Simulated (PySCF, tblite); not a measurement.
# C18H19F3Si: electronic excitations, NMR shifts

Wanted: electronic excitations, NMR shifts for C18H19F3Si (`C[Si](C)(C)c1ccc(/C=C/c2ccc(C(F)(F)F)cc2)cc1`).

Programs: tblite 0.8.0 and PySCF 2.14.0, with routines of our own; each step states its level. All values are computed. Atoms count from 0.

## 1. The starting structure

41 atoms, charge 0, multiplicity 1; geometry from: force field, distance geometry or constructed start.

## 2. Geometry optimisation with GFN2-xTB

The job: settings as JSON, then the geometry in Å.

```
{"job": {"kind": "relax", "xc": "GFN2-xTB", "basis": "xTB"}, "charge": 0, "multiplicity": 1}
C      5.628000     1.612600     0.074100
Si     4.948600    -0.131900    -0.074700
C      5.352200    -0.825300    -1.769900
C      5.752500    -1.211500     1.232600
C      3.054600    -0.085200     0.153500
C      2.260900     0.661100    -0.742100
C      0.873400     0.709400    -0.596300
C      0.242900     0.006800     0.437800
C     -1.212400     0.049700     0.641500
C     -2.113700     0.033800    -0.357000
C     -3.567500     0.080700    -0.156900
C     -4.201300    -0.620300     0.879000
C     -5.592600    -0.572000     1.028500
C     -6.373200     0.171900     0.130600
C     -7.879400     0.209100     0.275300
F     -8.297900     0.075500     1.571700
F     -8.433300     1.363400    -0.179400
F     -8.485000    -0.802800    -0.417800
C     -5.743200     0.854800    -0.914000
C     -4.349300     0.806000    -1.056600
C      1.024400    -0.721500     1.335200
C      2.417300    -0.774100     1.191100
H      5.198100     2.265100    -0.689700
H      6.706700     1.613800    -0.042700
H      5.382900     2.043900     1.054800
H      4.935700    -1.834100    -1.879900
H      4.919100    -0.189700    -2.555800
H      6.428700    -0.869000    -1.922400
H      6.839200    -1.239500     1.099800
H      5.382400    -2.242600     1.180900
H      5.550600    -0.832600     2.241700
H      2.713500     1.223800    -1.556200
H      0.294100     1.311300    -1.290100
H     -1.534600     0.094600     1.683100
H     -1.784300    -0.007900    -1.398600
H     -3.618200    -1.216200     1.573700
H     -6.057900    -1.127000     1.831900
H     -6.329700     1.429800    -1.633800
H     -3.886600     1.342300    -1.881400
H      0.558600    -1.269100     2.152900
H      2.985600    -1.365600     1.913800
```

Started as:

```sh
$ OMP_NUM_THREADS=1 python large_run.py task.json out
```

The driver reads the jobs from task.json and runs them one after another.

What it wrote:

```text
step      E/eV     max force
  0   -1744.53095    0.952
  1   -1744.62286    0.468
  2   -1744.65956    0.493
  3   -1744.68061    0.217
  4   -1744.69162    0.215
  5   -1744.69742    0.143
  6   -1744.70440    0.191
  7   -1744.71055    0.153
  8   -1744.71481    0.133
  9   -1744.71801    0.131
 10   -1744.72041    0.105
 11   -1744.72221    0.106
 12   -1744.72389    0.094
 13   -1744.72597    0.117
 14   -1744.72884    0.113
 15   -1744.73276    0.147
 16   -1744.73743    0.157
 17   -1744.74176    0.123
 18   -1744.74534    0.138
 19   -1744.74868    0.134
 20   -1744.75156    0.110
 21   -1744.75416    0.123
 22   -1744.75680    0.111
 23   -1744.75958    0.102
 24   -1744.76243    0.122
 25   -1744.76493    0.092
 26   -1744.76682    0.064
 27   -1744.76839    0.070
 28   -1744.76993    0.080
 29   -1744.77132    0.068
 30   -1744.77238    0.064
 31   -1744.77324    0.063
 32   -1744.77407    0.053
 33   -1744.77524    0.058
 34   -1744.77617    0.066
 35   -1744.77743    0.076
 36   -1744.77843    0.056
 37   -1744.77931    0.054
 38   -1744.78005    0.052
 39   -1744.78077    0.062
 40   -1744.78141    0.062
 41   -1744.78191    0.042
 42   -1744.78227    0.029
 43   -1744.78256    0.036
 44   -1744.78286    0.047
 45   -1744.78318    0.038
 46   -1744.78350    0.029
 47   -1744.78385    0.041
 48   -1744.78429    0.043
 49   -1744.78483    0.084
 50   -1744.78545    0.048
 51   -1744.78607    0.041
 52   -1744.78658    0.038
 53   -1744.78697    0.044
 54   -1744.78731    0.038
 55   -1744.78753    0.031
 56   -1744.78774    0.024
 57   -1744.78797    0.037
 58   -1744.78823    0.033
 59   -1744.78847    0.028
 60   -1744.78866    0.024
 61   -1744.78886    0.027
 62   -1744.78909    0.032
 63   -1744.78932    0.034
 64   -1744.78953    0.030
 65   -1744.78973    0.032
 66   -1744.78996    0.027
 67   -1744.79019    0.030
 68   -1744.79041    0.025
 69   -1744.79060    0.023
 70   -1744.79080    0.036
 71   -1744.79102    0.031
 72   -1744.79125    0.030
 73   -1744.79144    0.026
 74   -1744.79160    0.022
 75   -1744.79172    0.030
 76   -1744.79183    0.023
 77   -1744.79192    0.018
```

Step by step:

| step | energy from step 0 (eV) | largest force (eV/Å) |
| --- | --- | --- |
| 0 | 0.0000 | 0.9523 |
| 1 | -0.0919 | 0.4688 |
| 2 | -0.1286 | 0.4923 |
| 3 | -0.1497 | 0.2173 |
| 4 | -0.1607 | 0.2153 |
| 5 | -0.1665 | 0.1426 |
| 6 | -0.1735 | 0.1909 |
| 7 | -0.1796 | 0.1531 |
| 8 | -0.1839 | 0.1329 |
| 13 | -0.1950 | 0.1167 |
| 19 | -0.2177 | 0.1345 |
| 25 | -0.2340 | 0.0928 |
| 31 | -0.2423 | 0.0624 |
| 37 | -0.2484 | 0.0534 |
| 43 | -0.2516 | 0.0361 |
| 49 | -0.2539 | 0.0842 |
| 55 | -0.2566 | 0.0314 |
| 61 | -0.2579 | 0.0266 |
| 67 | -0.2592 | 0.0302 |
| 73 | -0.2605 | 0.0261 |
| 74 | -0.2606 | 0.0226 |
| 75 | -0.2608 | 0.0296 |
| 76 | -0.2609 | 0.0235 |
| 77 | -0.2610 | 0.0180 |

Close pairs (by a distance rule), those that changed most:

| bond | before (Å) | after (Å) | change (Å) |
| --- | --- | --- | --- |
| Si1–C2 | 1.875 | 1.909 | +0.033 |
| C0–Si1 | 1.878 | 1.908 | +0.030 |
| Si1–C3 | 1.876 | 1.906 | +0.029 |
| C14–F15 | 1.369 | 1.342 | -0.026 |
| C18–C19 | 1.402 | 1.378 | -0.024 |
| C20–C21 | 1.401 | 1.380 | -0.022 |
| C11–C12 | 1.400 | 1.379 | -0.021 |
| C7–C8 | 1.470 | 1.449 | -0.021 |

The final coordinates are the input of the step that follows.

## 3. Harmonic vibrations with GFN2-xTB

The job: settings as JSON, then the geometry in Å.

```
{"job": {"kind": "ir", "xc": "GFN2-xTB", "basis": "xTB"}, "charge": 0, "multiplicity": 1}
C      5.604459     1.668113     0.086331
Si     4.940602    -0.115943    -0.050267
C      5.318394    -0.819166    -1.784084
C      5.767985    -1.214246     1.268898
C      3.052555    -0.102168     0.171521
C      2.240029     0.541874    -0.760792
C      0.865666     0.537108    -0.655550
C      0.232255    -0.123113     0.401534
C     -1.206522    -0.186668     0.561017
C     -2.129295     0.278840    -0.295246
C     -3.567291     0.211152    -0.123168
C     -4.187101    -0.453434     0.940366
C     -5.559830    -0.466309     1.070063
C     -6.348685     0.186309     0.130363
C     -7.841962     0.160455     0.249590
F     -8.268996     0.009043     1.513184
F     -8.420372     1.281071    -0.214045
F     -8.391860    -0.854860    -0.451196
C     -5.758586     0.833549    -0.948509
C     -4.385210     0.843726    -1.066724
C      1.044258    -0.756496     1.347614
C      2.418795    -0.745907     1.230808
H      5.158538     2.315485    -0.662525
H      6.680458     1.693704    -0.056902
H      5.391977     2.099858     1.059805
H      4.923754    -1.824479    -1.898064
H      4.879218    -0.206924    -2.565569
H      6.387818    -0.863184    -1.965502
H      6.841382    -1.255727     1.110904
H      5.394158    -2.232985     1.232218
H      5.601898    -0.833904     2.272084
H      2.700409     1.057725    -1.591504
H      0.278417     1.051188    -1.401500
H     -1.528926    -0.672209     1.472861
H     -1.812149     0.768824    -1.206179
H     -3.591195    -0.970777     1.674846
H     -6.023943    -0.976472     1.900608
H     -6.377494     1.327675    -1.681946
H     -3.930709     1.353973    -1.903039
H      0.582810    -1.272095     2.179135
H      3.014220    -1.251113     1.976790
```

What it wrote:

```text
mode    cm-1     km/mol
  1       3.2      0.02
  2       8.1      0.16
  3      17.4      0.14
  4      21.1      0.15
  5      36.6      0.49
  6      40.8      0.29
  7      77.0      0.10
  8      95.0      0.06
  9      96.8      0.12
 10     105.1      1.31
 11     110.3      0.16
 12     130.1      0.23
 13     146.0      0.37
 14     146.7      1.36
 15     154.3      0.00
 16     168.3      2.32
 17     186.6      3.09
 18     197.2     13.08
 19     226.1      2.06
 20     234.8      5.44
 21     291.3      6.14
 22     314.0      8.31
 23     328.7      0.05
 24     356.8      0.21
 25     364.4      2.45
 26     372.0      4.14
 27     389.3      0.49
 28     425.4     37.21
 29     453.1      7.23
 30     456.0      0.25
 31     502.3      1.90
 32     521.6      1.84
 33     557.0     17.68
 34     585.6     12.80
 35     602.7      0.23
 36     609.1      0.21
 37     631.5      1.11
 38     669.2      0.47
 39     681.6     45.92
 40     693.8      0.99
 41     725.1      0.24
 42     737.1     17.13
 43     741.2     13.30
 44     767.8      0.12
 45     776.7      0.13
 46     792.0      2.13
 47     794.0      6.95
 48     807.8     25.77
 49     822.9     14.51
 50     850.1    148.15
 51     851.9    197.31
 52     854.0    174.84
 53     862.3      1.83
 54     864.4      2.94
 55     867.2    148.23
 56     884.4    126.03
 57     911.5      1.16
 58     915.8      0.18
 59     921.5      0.35
 60     927.0      0.01
 61     987.9     16.57
 62     996.4     81.45
 63    1010.0      1.91
 64    1022.9    310.81
 65    1063.0    237.18
 66    1077.0    186.45
 67    1143.4     27.94
 68    1150.1      1.99
 69    1153.8     38.70
 70    1193.0     11.33
 71    1203.6     22.73
 72    1217.2     21.81
 73    1240.4     61.45
 74    1263.7    123.32
 75    1276.6     53.32
 76    1283.8     19.64
 77    1302.5     33.34
 78    1314.1     12.25
 79    1335.7      2.11
 80    1344.0      0.31
 81    1371.8     14.60
 82    1372.5     15.57
 83    1376.6      6.76
 84    1395.6      6.46
 85    1410.2      6.45
 86    1475.0     14.26
 87    1483.1      0.09
 88    1484.3      0.08
 89    1486.7      0.10
 90    1488.1      0.55
 91    1490.0      4.04
 92    1493.3      0.52
 93    1494.5      1.26
 94    1548.4      8.68
 95    1568.3     14.82
 96    1577.9     70.03
 97    1595.2     67.58
 98    1641.0     26.53
 99    3039.6      7.13
100    3040.3      8.96
101    3040.7      5.96
102    3041.8     22.15
103    3042.3     19.29
104    3043.3     11.76
105    3046.5     50.32
106    3047.7     92.85
107    3047.8     56.90
108    3055.8      0.13
109    3059.7     11.56
110    3066.6     69.25
111    3070.0     12.37
112    3084.5     47.27
113    3084.9      9.08
114    3087.2     52.01
115    3094.7      4.17
116    3100.2     22.85
117    3109.6     19.73
```

The strongest bands and the atoms that carry them (share of the mass-weighted mode):

| cm⁻¹ | km/mol | atoms |
| --- | --- | --- |
| 850 | 148.2 | C8 10 % |
| 852 | 197.3 | Si1 20 %, H30 17 %, H29 17 % |
| 854 | 174.8 | Si1 20 %, H22 17 %, H26 16 % |
| 867 | 148.2 | C9 14 %, C12 12 % |
| 884 | 126.0 | C8 17 %, C5 12 % |
| 1023 | 310.8 | C14 70 %, F17 15 % |
| 1063 | 237.2 | C14 72 %, F16 13 % |
| 1077 | 186.4 | C14 32 % |

## 4. Electronic excitations: TDA PBE/def2-SVP

Settings changed since step 3:

```diff
@@ -1,2 +1,2 @@
-{"job": {"kind": "ir", "xc": "GFN2-xTB", "basis": "xTB"}, "charge": 0, "multiplicity": 1}
+{"job": {"kind": "uv", "basis": "def2-SVP", "grid": 1, "kgrid": 0, "vcut": 1.5, "nstates": 8, "ntriplets": 3, "tda": true, "delta": ["ip_vertical", "ea_vertical"], "pop": true, "xc": "PBE"}, "charge": 0, "multiplicity": 1}
 C      5.604459     1.668113     0.086331
```

Method: TDA PBE/def2-SVP, vertical, gas phase, core orbitals frozen in the response, virtual orbitals cut by energy.

What it wrote:

```text
start: PBE on a coarse grid of 34427 points
cycle   1  E = -1283.6455312004  dE =  2.798e+00  |g| = 1.264e+00  |ddm| = 8.165e+00
cycle   2  E = -1283.0359967186  dE =  6.095e-01  |g| = 2.160e+00  |ddm| = 3.500e+00
cycle   3  E = -1283.9902653925  dE = -9.543e-01  |g| = 3.093e-01  |ddm| = 2.332e+00
cycle   4  E = -1284.0113596693  dE = -2.109e-02  |g| = 1.289e-01  |ddm| = 5.125e-01
cycle   5  E = -1284.0152652313  dE = -3.906e-03  |g| = 5.519e-02  |ddm| = 2.095e-01
cycle   6  E = -1284.0160530599  dE = -7.878e-04  |g| = 1.488e-02  |ddm| = 8.262e-02
cycle   7  E = -1284.0160997387  dE = -4.668e-05  |g| = 7.596e-03  |ddm| = 2.660e-02
final grid: 149803 points
cycle   8  E = -1284.2594010812  dE =  3.851e-06  |g| = 2.860e-02  |ddm| = 1.161e-01
cycle   9  E = -1284.2583210487  dE =  1.080e-03  |g| = 6.595e-02  |ddm| = 1.169e-01
cycle  10  E = -1284.2595910548  dE = -1.270e-03  |g| = 1.243e-02  |ddm| = 9.184e-02
cycle  11  E = -1284.2596371979  dE = -4.614e-05  |g| = 1.764e-03  |ddm| = 1.677e-02
cycle  12  E = -1284.2596377006  dE = -5.028e-07  |g| = 6.752e-04  |ddm| = 2.693e-03
cycle  13  E = -1284.2596386634  dE = -9.628e-07  |g| = 1.863e-04  |ddm| = 1.107e-03
cycle  14  E = -1284.2596385940  dE =  6.947e-08  |g| = 5.004e-05  |ddm| = 2.738e-04
converged SCF energy = -1284.2596385940
Vertical ionisation energy (delta-SCF) = 7.3367 eV   <S^2> = 0.753
Vertical electron affinity (delta-SCF) = 0.7221 eV   <S^2> = 0.752

Static polarisability (au): isotropic 266.881, principal 124.910 204.563 471.169

Singlet excitations
state   eV       nm        f      main configurations
  1   3.7578    329.9   1.43884   H->L 0.84
  2   3.9755    311.9   0.00289   H-1->L 0.80, H->L+2 0.16
  3   4.0865    303.4   0.06512   H->L+1 0.64, H-2->L 0.27
  4   4.3123    287.5   0.21073   H-3->L 0.43, H->L+3 0.30, H-2->L 0.10
  5   4.4689    277.4   0.00308   H-4->L 0.99
  6   4.5841    270.5   0.00108   H-5->L 0.98
  7   4.5924    270.0   0.08012   H-2->L 0.45, H->L+1 0.25
  8   4.6466    266.8   0.06137   H->L+2 0.61, H-1->L 0.11, H-1->L+3 0.09

Triplet excitations (Tamm-Dancoff, eV): 2.4107 3.6418 3.7617
```

Wall time 2.2 min (1 thread of Arm Neoverse N1, shared host); peak memory 0.59 GiB.

The orbitals next to the gap, with their largest atomic shares:

| orbital | eV | atoms |
| --- | --- | --- |
| HOMO−4 | -7.05 | C4 29 %, Si1 22 %, C2 10 % |
| HOMO−3 | -6.78 | C19 12 %, C12 12 %, C10 10 % |
| HOMO−2 | -6.73 | C18 26 %, C11 26 %, C12 16 % |
| HOMO−1 | -6.45 | C6 25 %, C5 25 %, C20 24 % |
| HOMO | -5.40 | C9 18 %, C8 14 %, C4 12 % |
| LUMO | -2.65 | C8 16 %, C9 14 %, C13 11 % |
| LUMO+1 | -1.40 | C19 24 %, C12 24 %, C11 22 % |
| LUMO+2 | -1.16 | C21 24 %, C6 24 %, C5 18 % |
| LUMO+3 | -1.06 | C7 14 %, C10 12 %, C4 12 % |

With each of the 8 states as a Gaussian band of 0.4 eV half-width at 1/e, the curve within the window shown has maxima at 328 nm (ε 61,000) L/(mol cm). Beyond the last state computed it falls off for lack of states. The curve at chosen wavelengths:

| nm | ε (L/mol/cm) |
| --- | --- |
| 251 | 3671 |
| 257 | 6083 |
| 262 | 8382 |
| 268 | 11245 |
| 274 | 14124 |
| 279 | 16667 |
| 285 | 20289 |
| 290 | 24153 |
| 296 | 30109 |
| 302 | 37381 |
| 307 | 43953 |
| 313 | 51468 |
| 319 | 57385 |
| 324 | 60343 |
| 330 | 61049 |
| 336 | 58683 |
| 341 | 54731 |
| 347 | 48320 |
| 353 | 40947 |
| 358 | 34664 |
| 364 | 27512 |
| 369 | 22161 |
| 375 | 16663 |
| 381 | 12215 |
| 386 | 9269 |
| 392 | 6531 |

Leading natural transition orbitals of singlet state 1: the hole lies on C4 17 %; C7, C9 about 12 % each; C6, C8, C20 about 6 % each; the particle on C8, C13 about 13 % each; C10, C11 about 10 % each; C9, C18 about 8 % each.

Ground-state properties from the same run:

| property | computed |
| --- | --- |
| dipole moment (D) | 3.75 |
| polarisability (Å³) | 39.55 |
| HOMO–LUMO gap (eV) | 2.75 |
| −ε(HOMO) (eV) | 5.40 |

The fields below are evaluated on a grid from the run's orbitals.

Frontier orbitals at PBE/def2-SVP, with the share of their density that lies nearest to each atom:

| orbital | energy (eV) | lies on |
| --- | --- | --- |
| HOMO | -5.40 | C9 16 %; C4, C8 about 12 % each; C7, C13 about 8 % each |
| LUMO | -2.65 | C8, C9 about 13 % each; C4, C13 about 10 % each; C10, C11 about 7 % each |

ELF in a plane through or near 28 of the atoms.

Values, 10 rows by 14 columns:
```
0.00 0.00 0.00 0.00 0.00 0.00 0.00 0.00 0.00 0.00 0.00 0.00 0.00 0.00
0.00 0.00 0.00 0.00 0.00 0.01 0.01 0.01 0.00 0.00 0.00 0.00 0.00 0.00
0.00 0.00 0.05 0.41 0.04 0.98 0.82 0.50 0.03 0.91 0.43 0.23 0.02 0.00
0.00 0.00 0.95 0.42 0.16 0.88 0.34 0.04 0.81 1.00 0.67 0.08 0.75 0.00
0.00 0.00 0.66 0.70 0.39 0.88 0.55 0.78 0.40 0.52 0.36 0.34 0.48 0.00
0.00 0.00 0.00 0.21 0.45 0.58 0.47 0.52 0.48 0.47 0.16 0.83 0.34 0.00
0.00 0.00 0.00 0.06 0.16 0.83 0.59 0.60 0.99 0.58 0.71 0.20 0.70 0.00
0.00 0.00 0.00 0.00 0.01 1.00 0.07 0.80 0.68 1.00 0.11 0.98 0.02 0.00
0.00 0.00 0.00 0.00 0.00 0.20 0.00 0.01 0.00 0.85 0.00 0.24 0.00 0.00
0.00 0.00 0.00 0.00 0.00 0.00 0.00 0.00 0.00 0.00 0.00 0.00 0.00 0.00
```
The map spans 22.1 Å across and 10.1 Å up, centred on the molecule. Atoms in the plane (x, y in Å): Si1 (-4.9, -0.1), C3 (-5.8, 1.6), C4 (-3.1, 0.1), C5 (-2.2, -1.0), C6 (-0.9, -0.9), C7 (-0.2, 0.4), C8 (1.2, 0.5), C9 (2.1, -0.4), C10 (3.6, -0.2), C11 (4.2, 1.0), C12 (5.6, 1.1), C13 (6.4, 0.0), C14 (7.8, 0.1), C18 (5.8, -1.3), C19 (4.4, -1.4), C20 (-1.1, 1.5), C21 (-2.4, 1.4), H28 (-6.9, 1.5), H31 (-2.7, -2.0), H32 (-0.3, -1.8), H33 (1.5, 1.6), H34 (1.8, -1.5), H35 (3.6, 1.9), H36 (6.0, 2.1), H37 (6.4, -2.1), H38 (3.9, -2.4), H39 (-0.6, 2.5), H40 (-3.0, 2.3).

log10 of the density (e/Å³) in the same plane.

Ten even steps from ' ' (-4.0) to '@' (2.0):
```
                                                        
                          ..                            
            ............::::..            ..            
        ..::----::--------==--....::::::::--::          
        ::--++++--==++==++++==------==--====--::::      
      ..--==****==++**++****========++==++**======::    
      ..==**##**++++##**##**==**++++##******==++**==    
      ..==**##**++++####%%**++**++++****##**==**##==..  
      ..--++****++**##****##**##**++**####**++****==..  
        ::--++####**%%**++%%**##****##****##**@@**==..  
        ::--++%%%%**##****##****%%**%%**++##**##**==..  
        ::--==**++++**%%##**++++##**##****##++****==::  
        ..--==++====**##****++++**++**%%####++++**==..  
        ..::--======****++**++++**==******##++====--    
          ..::----==++++==++==--====****++**++--::..    
          ..::::::--====--==--::----++++==++==::        
              ......::::..::......::----::--::..        
                    ..            ..::........          
                                                        
                                                        
```
The map spans 22.1 Å across and 10.1 Å up, centred on the molecule. Atoms in the plane (x, y in Å): Si1 (-4.9, -0.1), C3 (-5.8, 1.6), C4 (-3.1, 0.1), C5 (-2.2, -1.0), C6 (-0.9, -0.9), C7 (-0.2, 0.4), C8 (1.2, 0.5), C9 (2.1, -0.4), C10 (3.6, -0.2), C11 (4.2, 1.0), C12 (5.6, 1.1), C13 (6.4, 0.0), C14 (7.8, 0.1), C18 (5.8, -1.3), C19 (4.4, -1.4), C20 (-1.1, 1.5), C21 (-2.4, 1.4), H28 (-6.9, 1.5), H31 (-2.7, -2.0), H32 (-0.3, -1.8), H33 (1.5, 1.6), H34 (1.8, -1.5), H35 (3.6, 1.9), H36 (6.0, 2.1), H37 (6.4, -2.1), H38 (3.9, -2.4), H39 (-0.6, 2.5), H40 (-3.0, 2.3).

On the surface of density 0.002 e/bohr³ the electrostatic potential runs from -0.65 V near F17 to 1.02 V near H35.

(Continued in part 2 of 2.)
